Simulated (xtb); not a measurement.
**GFN-FF run of Ge2H6S (SMILES [SH][GeH2][GeH3])**

What is the energy change on altering one bond length of Ge2H6S at GFN-FF? 

Program for the calculation: xtb 6.7.1.

6 further runs of the same task are left out: 6 set aside as unsound or not needed.

### Step 1. Starting point

The species is Ge2H6S (9 atoms), meant as a singlet with charge 0. SMILES: `[SH][GeH2][GeH3]`. Geometry: a GFN2-xTB relaxation, a rough one for these elements and not checked as a minimum. This is one conformer, not always the lowest.

Bond lengths: S1–Ge2 2.214 Å, Ge2–Ge3 2.386 Å, S1–H4 1.325 Å, Ge2–H5 1.522 Å, Ge2–H6 1.522 Å, Ge3–H7 1.498 Å, Ge3–H8 1.497 Å, Ge3–H9 1.497 Å. Some angles: S1–Ge2–Ge3 111.5°, S1–Ge2–H5 107.3°, S1–Ge2–H6 107.2°, Ge3–Ge2–H5 113.4°, Ge3–Ge2–H6 113.4°, Ge2–S1–H4 94.6°, Ge2–Ge3–H7 111.5°, Ge2–Ge3–H8 112.9°, Ge2–Ge3–H9 112.8°, H5–Ge2–H6 103.4°.

### Step 2. Energy and gradient at GFN-FF

input.inp reads:

```
$chrg 0
$spin 0
$end
```

mol.coord reads:

```
$coord
     -4.047113057544      1.030940087290     -1.862589657476  s
      0.077573257416      1.065446486325     -1.157419456811  ge
      1.212939610352     -1.778761406588      2.151037453139  ge
     -3.956746354264      2.760889868078     -3.670471743644  h
      1.378819769572      0.490119367683     -3.657848373132  h
      0.829325207053      3.790866195044     -0.626557593881  h
      4.002005294949     -1.752588699762      2.630933402488  h
      0.528443013490     -4.462550448781      1.579263019611  h
     -0.025246741025     -1.144361449290      4.613652949706  h
$end
```

Launch:

```bash
$ xtb mol.coord --grad -I input.inp --gff | tee out.txt
```

What it wrote:

```text
* xtb version 6.7.1
   ID    Z sym.   atoms
    1   16 s      1
    2   32 ge     2, 3
    3    1 h      4-9

           -------------------------------------------------
          |                Calculation Setup                |
           -------------------------------------------------

          program call               : xtb mol.coord --grad -I input.inp --gff
          coordinate file            : mol.coord
          omp threads                :                     1

          ==================== Thresholds ====================
          CN  :   150.00000
          rep :   500.00000
          disp:  2500.00000
          HB1 :   250.00000
          HB2 :   450.00000

          Pauling EN used:
          Z : 1  EN :  2.20
          Z :16  EN :  2.58
          Z :32  EN :  2.01
          electric field strengths (au): 0.000

           -------------------------------------------------
          |           Force Field Initialization            |
           -------------------------------------------------

          distances ...
          ----------------------------------------
          generating topology and atomic info file ...
          pair mat ...
          computing topology distances matrix with Floyd-Warshall algo ...
          making topology EEQ charges ...
          #fragments for EEQ constrain: 1
          ----------------------------------------
          generating topology and atomic info file ...
          pair mat ...
          computing topology distances matrix with Floyd-Warshall algo ...
          making topology EEQ charges ...
          #fragments for EEQ constrain: 1
          rings ...
          # BATM   30
          # H in HB   6

  atom   neighbors  erfCN metchar sp-hybrid imet pi  qest     coordinates
    1  s       2    1.91   0.00         3    0    0  -0.204   -4.047113    1.030940   -1.862590
    2  ge      4    3.45   0.02         3    0    0   0.137    0.077573    1.065446   -1.157419
    3  ge      4    3.45   0.02         3    0    0   0.107    1.212940   -1.778761    2.151037
    4  h       1    0.98   0.00         0    0    0   0.062   -3.956746    2.760890   -3.670472
    5  h       1    0.96   0.01         0    0    0  -0.020    1.378820    0.490119   -3.657848
    6  h       1    0.96   0.01         0    0    0  -0.020    0.829325    3.790866   -0.626558
    7  h       1    0.96   0.01         0    0    0  -0.021    4.002005   -1.752589    2.630933
    8  h       1    0.96   0.01         0    0    0  -0.021    0.528443   -4.462550    1.579263
    9  h       1    0.96   0.01         0    0    0  -0.021   -0.025247   -1.144361    4.613653

          #atoms :   9
          #bonds :   8
          #angl  :   13
          #tors  :   12
          #nmol  :   1
          #optfrag :   1
           -------------------------------------------------
          |                   G F N - F F                   |
          |          A general generic force-field          |
          |                  Version 1.0.3                  |
           -------------------------------------------------
          Number of HB bonds (bound hydrogen)     0
          Number of HB bonds (unbound hydrogen)   0
          Number of XB bonds                      0

 E+G (total)                   0 d,  0 h,  0 min,  0.000 sec
 distance/D3 list               ...        0 min,  0.000 sec (  0.949%)
 non bonded repulsion           ...        0 min,  0.000 sec ( 17.226%)
 dCN                            ...        0 min,  0.000 sec (  4.081%)
 EEQ energy and q               ...        0 min,  0.000 sec ( 13.822%)
 D3                             ...        0 min,  0.000 sec ( 12.266%)
 EEQ gradient                   ...        0 min,  0.000 sec (  5.182%)
 bonds                          ...        0 min,  0.000 sec (  7.844%)
 bend and torsion               ...        0 min,  0.000 sec ( 10.408%)
 bonded ATM                     ...        0 min,  0.000 sec ( 11.945%)
 HB/XB (incl list setup)        ...        0 min,  0.000 sec (  9.140%)

         :::::::::::::::::::::::::::::::::::::::::::::::::::::
         ::                     SUMMARY                     ::
         :::::::::::::::::::::::::::::::::::::::::::::::::::::
         :: total energy              -0.622448804806 Eh    ::
         :: gradient norm              0.023352203781 Eh/a0 ::
         ::.................................................::
         :: bond energy               -0.667335006058 Eh    ::
         :: angle energy               0.030729035246 Eh    ::
         :: torsion energy             0.000015855417 Eh    ::
         :: repulsion energy           0.033329183083 Eh    ::
         :: electrostat energy        -0.014873701263 Eh    ::
         :: dispersion energy         -0.004300844665 Eh    ::
         :: HB energy                  0.000000000000 Eh    ::
         :: XB energy                  0.000000000000 Eh    ::
         :: bonded atm energy         -0.000013326567 Eh    ::
         :: external energy            0.000000000000 Eh    ::
         :: add. restraining           0.000000000000 Eh    ::
         :: total charge              -0.000000000000 e     ::
         :::::::::::::::::::::::::::::::::::::::::::::::::::::

           -------------------------------------------------
          |                Property Printout                |
           -------------------------------------------------

molecular dipole:
                 x           y           z       tot (Debye)
 q only:        0.655      -0.006       0.129       1.697

           -------------------------------------------------
          | TOTAL ENERGY               -0.622448804806 Eh   |
          | GRADIENT NORM               0.023352203781 Eh/α |
           -------------------------------------------------
########################################################################
[WARNING] Runtime exception occurred
-1- gfnff_setup: Could not read topology file.
########################################################################

------------------------------------------------------------------------
------------------------------------------------------------------------
 total:
 * wall-time:     0 d,  0 h,  0 min,  0.004 sec
 *  cpu-time:     0 d,  0 h,  0 min,  0.004 sec
 * ratio c/w:     0.999 speedup
 SCF:
 * wall-time:     0 d,  0 h,  0 min,  0.000 sec
 *  cpu-time:     0 d,  0 h,  0 min,  0.000 sec
 * ratio c/w:     0.998 speedup
```

Standard error:

```text
normal termination of xtb
```

It took 0.03 s on 1 thread of Intel Xeon Platinum 8259CL at 2.50GHz (Skylake/Cascade Lake), shared host.

### Step 3. The distorted shape, same level

coord reads:

```
$coord
     -4.465451178383      1.027015126129     -1.934571215289  s
     -0.340764863423      1.061521525164     -1.229401014624  ge
      0.794601489513     -1.782686367749      2.079055895326  ge
     -4.375084475103      2.756964906917     -3.742453301457  h
      0.960481648733      0.486194406522     -3.729829930945  h
      0.410987086214      3.786941233883     -0.698539151694  h
      4.002005294949     -1.752588699762      2.630933402488  h
      0.110104892651     -4.466475409942      1.507281461798  h
     -0.443584861864     -1.148286410450      4.541671391893  h
$end
```

Launch:

```bash
$ xtb --gff --grad -- coord > coord.out
```

What it wrote:

```text
* xtb version 6.7.1
   ID    Z sym.   atoms
    1   16 s      1
    2   32 ge     2, 3
    3    1 h      4-9

           -------------------------------------------------
          |                Calculation Setup                |
           -------------------------------------------------

          program call               : xtb --gff --grad -- coord
          coordinate file            : coord
          omp threads                :                     1

          ==================== Thresholds ====================
          CN  :   150.00000
          rep :   500.00000
          disp:  2500.00000
          HB1 :   250.00000
          HB2 :   450.00000

          Pauling EN used:
          Z : 1  EN :  2.20
          Z :16  EN :  2.58
          Z :32  EN :  2.01
          electric field strengths (au): 0.000

           -------------------------------------------------
          |           Force Field Initialization            |
           -------------------------------------------------

          distances ...
          ----------------------------------------
          generating topology and atomic info file ...
          pair mat ...
          computing topology distances matrix with Floyd-Warshall algo ...
          making topology EEQ charges ...
          #fragments for EEQ constrain: 1
          ----------------------------------------
          generating topology and atomic info file ...
          pair mat ...
          computing topology distances matrix with Floyd-Warshall algo ...
          making topology EEQ charges ...
          #fragments for EEQ constrain: 1
          rings ...
          # BATM   30
          # H in HB   6

  atom   neighbors  erfCN metchar sp-hybrid imet pi  qest     coordinates
    1  s       2    1.91   0.00         3    0    0  -0.204   -4.465451    1.027015   -1.934571
    2  ge      4    3.45   0.02         3    0    0   0.137   -0.340765    1.061522   -1.229401
    3  ge      4    3.34   0.07         3    0    0   0.107    0.794601   -1.782686    2.079056
    4  h       1    0.98   0.00         0    0    0   0.062   -4.375084    2.756965   -3.742453
    5  h       1    0.96   0.01         0    0    0  -0.020    0.960482    0.486194   -3.729830
    6  h       1    0.96   0.01         0    0    0  -0.020    0.410987    3.786941   -0.698539
    7  h       1    0.80   0.06         0    0    0  -0.021    4.002005   -1.752589    2.630933
    8  h       1    0.96   0.01         0    0    0  -0.021    0.110105   -4.466475    1.507281
    9  h       1    0.96   0.01         0    0    0  -0.021   -0.443585   -1.148286    4.541671

          #atoms :   9
          #bonds :   8
          #angl  :   13
          #tors  :   12
          #nmol  :   1
          #optfrag :   1
           -------------------------------------------------
          |                   G F N - F F                   |
          |          A general generic force-field          |
          |                  Version 1.0.3                  |
           -------------------------------------------------
          Number of HB bonds (bound hydrogen)     0
          Number of HB bonds (unbound hydrogen)   0
          Number of XB bonds                      0

 E+G (total)                   0 d,  0 h,  0 min,  0.000 sec
 distance/D3 list               ...        0 min,  0.000 sec (  1.093%)
 non bonded repulsion           ...        0 min,  0.000 sec ( 13.482%)
 dCN                            ...        0 min,  0.000 sec (  4.508%)
 EEQ energy and q               ...        0 min,  0.000 sec ( 11.292%)
 D3                             ...        0 min,  0.000 sec ( 11.369%)
 EEQ gradient                   ...        0 min,  0.000 sec (  5.387%)
 bonds                          ...        0 min,  0.000 sec (  8.017%)
 bend and torsion               ...        0 min,  0.000 sec ( 17.642%)
 bonded ATM                     ...        0 min,  0.000 sec (  6.299%)
 HB/XB (incl list setup)        ...        0 min,  0.000 sec (  7.982%)

         :::::::::::::::::::::::::::::::::::::::::::::::::::::
         ::                     SUMMARY                     ::
         :::::::::::::::::::::::::::::::::::::::::::::::::::::
         :: total energy              -0.614837420601 Eh    ::
         :: gradient norm              0.070771493556 Eh/a0 ::
         ::.................................................::
         :: bond energy               -0.654314204121 Eh    ::
         :: angle energy               0.028147653112 Eh    ::
         :: torsion energy             0.000015768401 Eh    ::
         :: repulsion energy           0.030465328697 Eh    ::
         :: electrostat energy        -0.014799117149 Eh    ::
         :: dispersion energy         -0.004336586113 Eh    ::
         :: HB energy                  0.000000000000 Eh    ::
         :: XB energy                  0.000000000000 Eh    ::
         :: bonded atm energy         -0.000016263427 Eh    ::
         :: external energy            0.000000000000 Eh    ::
         :: add. restraining           0.000000000000 Eh    ::
         :: total charge               0.000000000000 e     ::
         :::::::::::::::::::::::::::::::::::::::::::::::::::::

           -------------------------------------------------
          |                Property Printout                |
           -------------------------------------------------

molecular dipole:
                 x           y           z       tot (Debye)
 q only:        0.666      -0.010       0.135       1.728

           -------------------------------------------------
          | TOTAL ENERGY               -0.614837420601 Eh   |
          | GRADIENT NORM               0.070771493556 Eh/α |
           -------------------------------------------------
########################################################################
[WARNING] Runtime exception occurred
-1- gfnff_setup: Could not read topology file.
########################################################################

------------------------------------------------------------------------
------------------------------------------------------------------------
 total:
 * wall-time:     0 d,  0 h,  0 min,  0.003 sec
 *  cpu-time:     0 d,  0 h,  0 min,  0.003 sec
 * ratio c/w:     0.999 speedup
 SCF:
 * wall-time:     0 d,  0 h,  0 min,  0.000 sec
 *  cpu-time:     0 d,  0 h,  0 min,  0.000 sec
 * ratio c/w:     0.994 speedup
```

Standard error:

```text
normal termination of xtb
```

It took 0.026 s on 1 thread of Intel Xeon Platinum 8259CL at 2.50GHz (Skylake/Cascade Lake), shared host.

### Step 4. Results

Level: GFN-FF.

| quantity | value |
| --- | --- |
| first shape: steric energy (arbitrary zero) | -0.62245 Eh |
| first shape: dipole moment (from atomic charges) | 1.70 D |
| first shape: dispersion energy | -11.29 kJ/mol |
| first shape: largest force on an atom | 0.671 eV/Å |
| distorted shape: steric energy (arbitrary zero) | -0.61484 Eh |
| distorted shape: dipole moment (from atomic charges) | 1.73 D |
| distorted shape: dispersion energy | -11.39 kJ/mol |
| distorted shape: largest force on an atom | 2.779 eV/Å |
| energy change with the Ge3–H7 bond stretched from 1.498 to 1.722 Å | 0.207 eV |

With the Ge3–H7 bond stretched from 1.498 to 1.722 Å the energy rises by 0.21 eV (20.0 kJ/mol). The first shape isn't relaxed at this level, so the change isn't measured from a minimum. The largest force (first shape) is 0.67 eV/Å: the shape isn't a stationary point for this species at this level.
